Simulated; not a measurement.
# YbSi2: the cost of one run

Program: an electronic-structure code. Level of theory: DFT PBEsol, scalar-relativistic, plane waves, PAW. These are calculated values, not measurements.

## 1. The structure to begin with

The structure is hexagonal, space group P6/mmm (No. 191). Conventional cell: a = 3.768 Å, b = 3.768 Å, c = 4.079 Å, α = 90.00°, β = 90.00°, γ = 120.00°. Yb (site symmetry 6/mmm) is surrounded by 12 Si at 2.98 Å. Around Si (site symmetry -6m2) lie 3 Si at 2.18 Å and 6 Yb at 2.98 Å.

Coordinates:

```xyz
3
Lattice="3.7677 0.0000 0.0000 -1.8838 3.2629 0.0000 0.0000 0.0000 4.0795" Properties=species:S:1:pos:R:3 pbc="T T T"
Yb    0.0000    0.0000    0.0000
Si    0.0000    2.1753    2.0397
Si    1.8838    1.0876    2.0397
```

(A quick probe on a coarse mesh, which set the mesh and smearing, is not shown.)

## 3. Rough relaxation on the coarse mesh

input.yaml

```yaml
crystal:
  lattice:
    - [3.7676623748, 0.0, 0.0]
    - [-1.8838311875, 3.2628913295, 0.0]
    - [0.0, 0.0, 4.0794818866]
  atoms:
    - { symbol: Yb, position: [0.0, 0.0, 0.0] }
    - { symbol: Si, position: [0.3333333333, 0.6666666667, 0.5] }
    - { symbol: Si, position: [0.6666666667, 0.3333333333, 0.5] }
basis:
  ecutwfc: 420
kpoints:
  mp_grid: { grid: [6, 6, 6] }
hamiltonian:
  xc: pbesol
scf:
  occupations: { method: gaussian, width: 0.1 }
output:
  forces: true
  stress: true
  eigenvalues: true
relax:
  adjacent_minimum: "off"
  f_tol: 0.05
  max_steps: 80
  cell: { stress_tol: 0.5 }
```

Run with:

```
dft run input.yaml --threads 2 --pin off --max-ram 5632MiB --backend cpu --events-out ev --progress --plain --runs-dir out
```

Q: Estimate wall time and peak memory on 2 threads of Arm Neoverse V2, shared host.

About 5.9 s, with a peak of 0.35 GiB.
